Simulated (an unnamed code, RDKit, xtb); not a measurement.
**C4H9BSi: ranking a sample of isomers**

Which of a sample of isomers of C4H9BSi is the most stable in the gas at 298.15 K, and what are its properties? The sample is small against all isomers, and the most stable one of this formula need not be in it.

The funnel: GFN2-xTB relaxations, single points with a density functional, relaxations at B3LYP/def2-SVP, harmonic vibrations (at GFN2-xTB), and a last energy at a higher level. All values are calculated.

### Step 1. Candidates

Isomers were taken from a list of plausible structures; this is a sample, not all of them. That gives 12 candidates.

| label | SMILES | spin |
| --- | --- | --- |
| c085 | B/C(C=C)=C/[SiH3] | singlet |
| c142 | B/C=C/C=C/[SiH3] | singlet |
| c281 | B/C=C\C(=C)[SiH3] | singlet |
| c299 | BC(=C)C(=C)[SiH3] | singlet |
| c335 | B/C([SiH3])=C\C=C | singlet |
| c358 | B/C=C(/[SiH3])C=C | singlet |
| c433 | B/C=C(\[SiH3])C=C | singlet |
| c480 | B/C(C=C)=C\[SiH3] | singlet |
| c613 | B/C([SiH3])=C/C=C | singlet |
| c652 | B/C=C/C(=C)[SiH3] | singlet |
| c682 | BC(=C)/C=C/[SiH3] | singlet |
| c793 | BC(=C)/C=C\[SiH3] | singlet |

Candidates are built by distance geometry, with a force field where one applies, in up to four conformers (letters a to d).

### Step 2. First filter: tight binding

All 12 starts are relaxed the same way. One of them, c281a (taken from a list of positional isomers, embedded by distance geometry and UFF), in full:

The input, start.xyz:

```xyz
15
c281a
C      0.092016     1.219034     1.308857
C      1.096198     1.227804     0.391384
C      1.306429     0.115245    -0.598930
C      2.485851    -0.469021    -0.692425
B     -0.944764     0.062592     1.491793
Si     0.071548    -0.172627    -1.944163
H     -0.848134    -0.954579     0.939423
H     -1.725924     0.180910     2.325940
H      0.071320     2.033253     1.953095
H      1.820070     1.998622     0.416051
H      3.281310    -0.238036     0.066821
H      2.677063    -1.166878    -1.421709
H     -1.219413     0.368484    -1.544420
H     -0.107926    -1.645570    -2.079241
H      0.544926     0.432149    -3.184741
```

Started as:

```bash
$ xtb start.xyz --gfn 2 --opt
```

The log of the run (excerpt; [...] marks lines left out):

```text
* xtb version 6.7.1
[...]
          :  # basis functions                  39          :
[...]
          :  # electrons                        32          :
[...]
          :  Hamiltonian                  GFN2-xTB          :
[...]
          :  net charge                          0          :
          :  unpaired electrons                  0          :
[...]
   *** convergence criteria satisfied after 14 iterations ***
[...]
   *** GEOMETRY OPTIMIZATION CONVERGED AFTER 8 ITERATIONS ***
[...]
   *** convergence criteria satisfied after 3 iterations ***
[...]
         ::                     SUMMARY                     ::
         :::::::::::::::::::::::::::::::::::::::::::::::::::::
         :: total energy             -16.033362297028 Eh    ::
         :: gradient norm              0.000545093164 Eh/a0 ::
         :: HOMO-LUMO gap              2.962995648461 eV    ::
         ::.................................................::
         :: SCC energy               -16.298080729054 Eh    ::
         :: -> isotropic ES            0.031923227595 Eh    ::
         :: -> anisotropic ES          0.007819807401 Eh    ::
         :: -> anisotropic XC          0.010980396796 Eh    ::
         :: -> dispersion             -0.010978189597 Eh    ::
         :: repulsion energy           0.264718432026 Eh    ::
         :: add. restraining           0.000000000000 Eh    ::
         :: total charge              -0.000000000000 e     ::
         :::::::::::::::::::::::::::::::::::::::::::::::::::::
[...]
        16        2.0000           -0.3861115             -10.5066 (HOMO)
        17                         -0.2772234              -7.5436 (LUMO)
[...]
     #   Z          covCN         q      C6AA      α(0)
     1   6 C        2.812    -0.122    31.092     9.136
     2   6 C        2.908    -0.011    28.298     8.723
     3   6 C        2.838    -0.088    30.195     9.005
     4   6 C        2.868    -0.086    30.140     8.999
     5   5 B        2.782     0.227    17.910     7.076
     6  14 Si       3.662     0.457    98.492    19.021
     7   1 H        0.939    -0.107     5.795     3.764
     8   1 H        0.939    -0.102     5.626     3.708
     9   1 H        0.925     0.023     2.693     2.566
    10   1 H        0.925     0.031     2.572     2.508
    11   1 H        0.926     0.031     2.577     2.510
    12   1 H        0.926     0.028     2.609     2.526
    13   1 H        0.919    -0.098     5.500     3.668
    14   1 H        0.918    -0.089     5.181     3.560
[...]
     #   Z sym  total        # sym  WBO       # sym  WBO       # sym  WBO
 ---------------------------------------------------------------------------
     1   6 C    3.966 --     2 C    1.791     5 B    1.115     9 H    0.969
     2   6 C    3.983 --     1 C    1.791     3 C    1.093    10 H    0.955
                             5 B    0.106
     3   6 C    3.966 --     4 C    1.916     2 C    1.093     6 Si   0.842
     4   6 C    3.991 --     3 C    1.916    12 H    0.980    11 H    0.973
     5   5 B    3.228 --     1 C    1.115     8 H    0.979     7 H    0.972
                             2 C    0.106
     6  14 Si   3.608 --    14 H    0.896    15 H    0.895    13 H    0.894
                             3 C    0.842
     7   1 H    0.989 --     5 B    0.972
     8   1 H    0.990 --     5 B    0.979
     9   1 H    0.999 --     1 C    0.969
    10   1 H    0.999 --     2 C    0.955
[...]
molecular dipole:
                 x           y           z       tot (Debye)
 q only:        0.065       0.016      -0.503
   full:        0.355       0.176      -0.258       1.201
molecular quadrupole (traceless):
[...]
          | TOTAL ENERGY              -16.033362297028 Eh   |
          | GRADIENT NORM               0.000545093164 Eh/α |
          | HOMO-LUMO GAP               2.962995648461 eV   |
           -------------------------------------------------
[...]
```

### Step 3. What the search left

12 of the 12 relaxations converged. 12 distinct structures remain:

| label | start | SMILES after | spin | energy (kcal/mol) | note |
| --- | --- | --- | --- | --- | --- |
| c142a | drawn | B/C=C/C=C/[SiH3] | singlet | 0.0 |  |
| c335a | drawn | B/C([SiH3])=C\C=C | singlet | 1.1 |  |
| c652a | drawn | B/C=C/C(=C)[SiH3] | singlet | 1.4 |  |
| c613a | drawn | B/C([SiH3])=C/C=C | singlet | 2.5 |  |
| c358a | drawn | B/C=C(/[SiH3])C=C | singlet | 3.6 |  |
| c433a | drawn | B/C=C(\[SiH3])C=C | singlet | 3.9 |  |
| c793a | drawn | [BH2][C]([CH2])[CH][CH][SiH3] ‡ | singlet | 4.6 | H-bridged |
| c085a | drawn | B/C(C=C)=C/[SiH3] | singlet | 5.0 |  |
| c682a | drawn | BC(=C)/C=C/[SiH3] | singlet | 5.4 |  |
| c480a | drawn | B/C(C=C)=C\[SiH3] | singlet | 5.4 |  |
| c281a | drawn | B/C=C\C(=C)[SiH3] | singlet | 5.6 |  |
| c299a | drawn | BC(=C)C(=C)[SiH3] | singlet | 6.2 |  |

‡ marks the bonded skeleton alone, with all bonds drawn single: no Lewis structure was assigned that passes a check against the bond lengths.

### Step 4. Second filter: single points

A choice of the minima (the low ones first, few conformers of a pattern, up to a cap) and the lowest that fell apart get a single point at r2SCAN-D4/def2-SVP on the tight-binding geometry, and one at HF/STO-3G for comparison. The lowest singlets are also tried as triplets at the same geometry (label ending in t). The first, c142a:

The input, input.yaml:

```yaml
crystal:
  periodic: [false, false, false]
  atoms:
    - symbol: C
      position_ang: [-0.865884, -0.642986, 2.991601]
    - symbol: C
      position_ang: [-0.876028, -0.034663, 1.785482]
    - symbol: C
      position_ang: [-0.322042, -0.600094, 0.585512]
    - symbol: C
      position_ang: [-0.331503, 0.009728, -0.607948]
    - symbol: B
      position_ang: [-1.458925, -0.030826, 4.266524]
    - symbol: Si
      position_ang: [0.383563, -0.700320, -2.191589]
    - symbol: H
      position_ang: [-1.411357, -0.614954, 5.279428]
    - symbol: H
      position_ang: [-1.962260, 1.025192, 4.226372]
    - symbol: H
      position_ang: [-0.400678, -1.624403, 3.023336]
    - symbol: H
      position_ang: [-1.325187, 0.946764, 1.687703]
    - symbol: H
      position_ang: [0.125523, -1.582058, 0.681984]
    - symbol: H
      position_ang: [-0.788762, 0.992235, -0.661485]
    - symbol: H
      position_ang: [0.941780, -2.025736, -1.924024]
    - symbol: H
      position_ang: [-0.685353, -0.794109, -3.189763]
    - symbol: H
      position_ang: [1.431543, 0.200019, -2.680536]
basis:
  gaussian:
    orbitals: def2-SVP
hamiltonian:
  xc: {name: r2SCAN}
  dispersion: d4
scf:
  lower_state_search: "off"
output: {orbitals: {seedname: orbitals}}
```

Started as:

```bash
$ dft run input.yaml --threads 2 --pin off --max-ram 5220MiB --events-out events.jsonl --progress --plain --runs-dir runs
```

The log of the run (excerpt; [...] marks lines left out):

```text
Warning: RAYON_NUM_THREADS=2 ignored (pool sized by the plan → 2); use --threads N
Functional definition: r2SCAN
  name "r2SCAN"
[...]
1504 factors; their error is unknown
[...]
mean field -12836.76932462 eV, -471.7425716052 hartree, gradient 9.0e-6 eV, S^2 0.000000; 0 other end points of the search recorded, 0 dependent functions left out
reference -12836.76933793 eV, -471.7425720941 hartree; 26, 26 occupied and 107, 107 virtual orbitals, 1504 factors
Total energy: -12836.85118470 eV, -471.7455799075 hartree
Checks for a lower state left out: stability, starts, cluster_reference, orbital_swaps, neighbouring_geometries, increment
```

Run time: 2 s. Hardware: 2 threads of Intel Xeon at 2.70GHz, shared host.

Relative energies in kcal/mol, each column from its lowest structure that stays in one piece:

| label | SMILES | spin | GFN2-xTB | HF/STO-3G | r2SCAN-D4/def2-SVP |
| --- | --- | --- | --- | --- | --- |
| c142a | B/C=C/C=C/[SiH3] | singlet | 0.0 | 0.0 | 0.0 |
| c652a | B/C=C/C(=C)[SiH3] | singlet | 1.4 | 2.6 | 1.8 |
| c613a | B/C([SiH3])=C/C=C | singlet | 2.5 | 4.7 | 1.8 |
| c793a | [BH2][C]([CH2])[CH][CH][SiH3] ‡ | singlet | 4.6 | 12.9 | 3.8 |
| c335a | B/C([SiH3])=C\C=C | singlet | 1.1 | 7.7 | 6.1 |
| c433a | B/C=C(\[SiH3])C=C | singlet | 3.9 | 6.9 | 6.4 |
| c358a | B/C=C(/[SiH3])C=C | singlet | 3.6 | 8.1 | 6.6 |
| c682a | BC(=C)/C=C/[SiH3] | singlet | 5.4 | 5.9 | 7.2 |
| c085a | B/C(C=C)=C/[SiH3] | singlet | 5.0 | 7.9 | 8.2 |
| c480a | B/C(C=C)=C\[SiH3] | singlet | 5.4 | 8.5 | 9.1 |
| c299a | BC(=C)C(=C)[SiH3] | singlet | 6.2 | 9.0 | 10.3 |
| c281a | B/C=C\C(=C)[SiH3] | singlet | 5.6 | 8.9 | 10.4 |
| c142at | B/C=C/C=C/[SiH3] | triplet | – | – | 56.9 |
| c613at | B/C([SiH3])=C/C=C | triplet | – | – | 59.1 |
| c652at | B/C=C/C(=C)[SiH3] | triplet | – | – | 61.5 |

‡ marks the bonded skeleton alone, with all bonds drawn single: no Lewis structure was assigned that passes a check against the bond lengths.

### Step 5. Relaxing the best candidates

6 candidates are relaxed at B3LYP/def2-SVP (chosen among the lowest in one piece). The first, c142a:

The input, input.yaml:

```yaml
crystal:
  periodic: [false, false, false]
  atoms:
    - {symbol: C, position_ang: [-0.865884, -0.642986, 2.991601]}
    - {symbol: C, position_ang: [-0.876028, -0.034663, 1.785482]}
    - {symbol: C, position_ang: [-0.322042, -0.600094, 0.585512]}
    - {symbol: C, position_ang: [-0.331503, 0.009728, -0.607948]}
    - {symbol: B, position_ang: [-1.458925, -0.030826, 4.266524]}
    - {symbol: Si, position_ang: [0.383563, -0.700320, -2.191589]}
    - {symbol: H, position_ang: [-1.411357, -0.614954, 5.279428]}
    - {symbol: H, position_ang: [-1.962260, 1.025192, 4.226372]}
    - {symbol: H, position_ang: [-0.400678, -1.624403, 3.023336]}
    - {symbol: H, position_ang: [-1.325187, 0.946764, 1.687703]}
    - {symbol: H, position_ang: [0.125523, -1.582058, 0.681984]}
    - {symbol: H, position_ang: [-0.788762, 0.992235, -0.661485]}
    - {symbol: H, position_ang: [0.941780, -2.025736, -1.924024]}
    - {symbol: H, position_ang: [-0.685353, -0.794109, -3.189763]}
    - {symbol: H, position_ang: [1.431543, 0.200019, -2.680536]}
basis:
  gaussian:
    orbitals: def2-SVP
hamiltonian:
  xc: {name: B3LYP}
scf:
  lower_state_search: off
relax:
  f_tol: 0.006
```

Started as:

```bash
$ dft run input.yaml --threads 2 --pin off --max-ram 5220MiB --events-out events.jsonl --progress --plain --runs-dir runs
```

The log of the run (excerpt; [...] marks lines left out):

```text
Warning: RAYON_NUM_THREADS=2 ignored (pool sized by the plan → 2); use --threads N
[...]
Functional definition: B3LYP
  name "B3LYP"
[...]
1495 factors; integrals over basis functions are off by at most 4.8e-4 eV
[...]
mean field -12841.74627894 eV, -471.9254713029 hartree, gradient 3.1e-6 eV, S^2 0.000000; 0 other end points of the search recorded, 0 dependent functions left out
[...]
reference -12841.74660565 eV, -471.9254833091 hartree; 26, 26 occupied and 107, 107 virtual orbitals, 1495 factors
relax step   1: F+E_penalty+E_count = -12841.74627894 eV  Δ(F+E_penalty+E_count) = +0.000e0 eV  max|allowed force component| = 8.907e-1 eV/Å  Δτ_max = 0.0000 Å  (15 SCF iters, accepted)
[...]
relax step   6: F+E_penalty+E_count = -12841.84128195 eV  Δ(F+E_penalty+E_count) = -1.643e-4 eV  max|allowed force component| = 7.400e-3 eV/Å  Δτ_max = 0.0065 Å  (14 SCF iters, accepted)
[...]
Atom 6 at    -1.451677    -0.575510     5.344568 Å, force    -0.000197    -0.000074     0.000002 eV/Å
Atom 7 at    -1.968499     1.073233     4.179914 Å, force    -0.000003     0.000297    -0.000320 eV/Å
Atom 8 at    -0.392530    -1.672065     3.067669 Å, force    -0.000163    -0.000113     0.000083 eV/Å
Atom 9 at    -1.323271     0.933647     1.723227 Å, force     0.000442    -0.001107     0.000116 eV/Å
Atom 10 at     0.142913    -1.611264     0.666672 Å, force    -0.000368     0.000160     0.000240 eV/Å
Atom 11 at    -0.800120     1.011824    -0.646588 Å, force    -0.000092     0.000144    -0.000555 eV/Å
Atom 12 at     0.953059    -2.028627    -1.938867 Å, force     0.000153     0.000132    -0.000245 eV/Å
Atom 13 at    -0.689564    -0.788871    -3.245306 Å, force    -0.000413    -0.000098    -0.000032 eV/Å
Atom 14 at     1.441518     0.221727    -2.737971 Å, force     0.000099     0.000417    -0.000215 eV/Å
Dipole moment:     0.085516    -0.015098    -0.332461 e Å
Checks for a lower state left out: stability, starts, cluster_reference, orbital_swaps, neighbouring_geometries, increment
```

It took 22 s on 2 threads of Intel Xeon at 2.70GHz, shared host.

Energy change by step (eV): 0.0000, -0.0865, -0.0945, -0.0947, -0.0948, -0.0950, -0.0950.

After the run. Bond lengths: C1–C2 1.363 Å, C2–C3 1.454 Å, C3–C4 1.353 Å, C1–B5 1.536 Å, C4–Si6 1.876 Å, B5–H7 1.208 Å, B5–H8 1.210 Å, C1–H9 1.099 Å, C2–H10 1.098 Å, C3–H11 1.098 Å, C4–H12 1.100 Å, Si6–H13 1.491 Å, Si6–H14 1.493 Å, Si6–H15 1.493 Å. Some angles: C1–C2–C3 125.2°, C2–C1–B5 122.0°, C2–C3–C4 124.1°, C3–C4–Si6 124.8°, C1–C2–H10 118.7°, C3–C2–H10 116.2°, C2–C1–H9 116.7°, B5–C1–H9 121.2°, C2–C3–H11 116.0°, C4–C3–H11 119.9°.

### Step 6. Ranking at B3LYP/def2-SVP

| label | spin | r2SCAN-D4/def2-SVP (kcal/mol) | B3LYP/def2-SVP, relaxed (kcal/mol) | time | note |
| --- | --- | --- | --- | --- | --- |
| c142a | singlet | 0.0 | 0.0 | 22 s |  |
| c652a | singlet | 1.8 | 2.9 | 23 s |  |
| c613a | singlet | 1.8 | 3.1 | 24 s |  |
| c335a | singlet | 6.1 | 3.7 | 73 s |  |
| c793a | singlet | 3.8 | 5.3 | 49 s | H-bridged |
| c433a | singlet | 6.4 | 7.0 | 66 s |  |

c142a: Bond lengths: C1–C2 1.363 Å, C2–C3 1.454 Å, C3–C4 1.353 Å, C1–B5 1.536 Å, C4–Si6 1.876 Å, B5–H7 1.208 Å, B5–H8 1.210 Å, C1–H9 1.099 Å, C2–H10 1.098 Å, C3–H11 1.098 Å, C4–H12 1.100 Å, Si6–H13 1.491 Å, Si6–H14 1.493 Å, Si6–H15 1.493 Å. Some angles: C1–C2–C3 125.2°, C2–C1–B5 122.0°, C2–C3–C4 124.1°, C3–C4–Si6 124.8°, C1–C2–H10 118.7°, C3–C2–H10 116.2°, C2–C1–H9 116.7°, B5–C1–H9 121.2°, C2–C3–H11 116.0°, C4–C3–H11 119.9°.

c652a: Bond lengths: C1–C2 1.362 Å, C2–C3 1.465 Å, C3–C4 1.353 Å, C1–B5 1.535 Å, C3–Si6 1.897 Å, B5–H7 1.208 Å, B5–H8 1.210 Å, C1–H9 1.099 Å, C2–H10 1.099 Å, C4–H11 1.094 Å, C4–H12 1.097 Å, Si6–H13 1.492 Å, Si6–H14 1.492 Å, Si6–H15 1.491 Å. Some angles: C1–C2–C3 127.1°, C2–C1–B5 121.7°, C2–C3–C4 119.0°, C2–C3–Si6 121.4°, C4–C3–Si6 119.6°, C1–C2–H10 117.6°, C3–C2–H10 115.3°, C2–C1–H9 117.8°, B5–C1–H9 120.5°, C3–C4–H11 122.4°.

c613a: Bond lengths: C1–C2 1.372 Å, C2–C3 1.453 Å, C3–C4 1.346 Å, C1–B5 1.544 Å, C1–Si6 1.893 Å, B5–H7 1.211 Å, B5–H8 1.208 Å, Si6–H9 1.489 Å, Si6–H10 1.496 Å, Si6–H11 1.496 Å, C2–H12 1.100 Å, C3–H13 1.096 Å, C4–H14 1.093 Å, C4–H15 1.095 Å. Some angles: C1–C2–C3 127.4°, C2–C1–B5 116.7°, C2–C1–Si6 122.3°, B5–C1–Si6 120.9°, C2–C3–C4 122.9°, C1–C2–H12 117.9°, C3–C2–H12 114.6°, C2–C3–H13 118.0°, C4–C3–H13 119.1°, C3–C4–H14 121.7°.

c335a: Bond lengths: C1–C2 1.373 Å, C2–C3 1.454 Å, C3–C4 1.346 Å, C1–B5 1.545 Å, C1–Si6 1.885 Å, B5–H7 1.208 Å, B5–H8 1.210 Å, Si6–H9 1.494 Å, Si6–H10 1.494 Å, Si6–H11 1.496 Å, C2–H12 1.101 Å, C3–H13 1.093 Å, C4–H14 1.093 Å, C4–H15 1.095 Å. Some angles: C1–C2–C3 127.8°, C2–C1–B5 123.1°, C2–C1–Si6 119.1°, B5–C1–Si6 117.8°, C2–C3–C4 122.2°, C1–C2–H12 118.9°, C3–C2–H12 113.2°, C2–C3–H13 117.9°, C4–C3–H13 119.8°, C3–C4–H14 121.7°.

### Step 7. Vibrations and thermal terms

The lowest few in one piece go on as finalists. In this search the thermal terms come from GFN2-xTB at its own nearest minimum. The first, c142a:

The input, start.xyz:

```xyz
15
c142a
C     -0.857566    -0.677705     3.020962
C     -0.866537    -0.061406     1.805834
C     -0.312634    -0.615904     0.581526
C     -0.332529     0.017077    -0.614590
B     -1.464722    -0.022783     4.270980
Si     0.376589    -0.679584    -2.205432
H     -1.451677    -0.575510     5.344568
H     -1.968499     1.073233     4.179914
H     -0.392530    -1.672065     3.067669
H     -1.323271     0.933647     1.723227
H      0.142913    -1.611264     0.666672
H     -0.800120     1.011824    -0.646588
H      0.953059    -2.028627    -1.938867
H     -0.689564    -0.788871    -3.245306
H      1.441518     0.221727    -2.737971
```

Started as:

```bash
$ xtb start.xyz --gfn 2 --ohess tight
```

The log of the run (excerpt; [...] marks lines left out):

```text
* xtb version 6.7.1
[...]
          :  # basis functions                  39          :
[...]
          :  # electrons                        32          :
[...]
          :  Hamiltonian                  GFN2-xTB          :
[...]
          :  net charge                          0          :
          :  unpaired electrons                  0          :
[...]
   *** convergence criteria satisfied after 14 iterations ***
[...]
   *** GEOMETRY OPTIMIZATION CONVERGED AFTER 6 ITERATIONS ***
[...]
   *** convergence criteria satisfied after 3 iterations ***
[...]
         ::                     SUMMARY                     ::
         :::::::::::::::::::::::::::::::::::::::::::::::::::::
         :: total energy             -16.042232553949 Eh    ::
         :: gradient norm              0.000509996446 Eh/a0 ::
         :: HOMO-LUMO gap              2.687888039792 eV    ::
         ::.................................................::
         :: SCC energy               -16.307166386717 Eh    ::
         :: -> isotropic ES            0.030437028059 Eh    ::
         :: -> anisotropic ES          0.007695184905 Eh    ::
         :: -> anisotropic XC          0.011266275317 Eh    ::
         :: -> dispersion             -0.009244607890 Eh    ::
         :: repulsion energy           0.264933832768 Eh    ::
         :: add. restraining           0.000000000000 Eh    ::
         :: total charge              -0.000000000000 e     ::
         :::::::::::::::::::::::::::::::::::::::::::::::::::::
[...]
        16        2.0000           -0.3909457             -10.6382 (HOMO)
        17                         -0.2921676              -7.9503 (LUMO)
[...]
molecular dipole:
                 x           y           z       tot (Debye)
 q only:        0.170      -0.059      -0.609
   full:        0.147      -0.037      -0.565       1.486
molecular quadrupole (traceless):
[...]
          | TOTAL ENERGY              -16.042232553956 Eh   |
          | TOTAL ENTHALPY            -15.924557568611 Eh   |
          | TOTAL FREE ENERGY         -15.968005055218 Eh   |
          | GRADIENT NORM               0.000510002124 Eh/α |
[...]
```

### Step 8. Thermal terms of the finalists

As xtb prints them, at 298.15 K, with its own treatment of low modes:

| label | SMILES | spin | lowest mode (cm⁻¹) | zero-point (kcal/mol) | G − E (kcal/mol) |
| --- | --- | --- | --- | --- | --- |
| c142a | B/C=C/C=C/[SiH3] | singlet | 63 | 67.5 | 46.6 |
| c652a | B/C=C/C(=C)[SiH3] | singlet | 77 | 67.6 | 46.9 |
| c613a | B/C([SiH3])=C/C=C | singlet | 72i | 67.4 | 47.2 |
| c335a | B/C([SiH3])=C\C=C | singlet | 213i | 67.3 | 47.0 |
| c793a | [CH2][C]1[BH2][H][SiH2][CH][CH]1 ‡ | singlet | 30 | 67.7 | 47.9 |
| c433a | B/C=C(\[SiH3])C=C | singlet | 76i | 67.4 | 47.2 |

‡ marks the bonded skeleton alone, with all bonds drawn single: no Lewis structure was assigned that passes a check against the bond lengths.

c613a, c335a, c433a keep an imaginary mode, so the thermal terms were not taken at a true minimum.

[end of part 1 of 2]
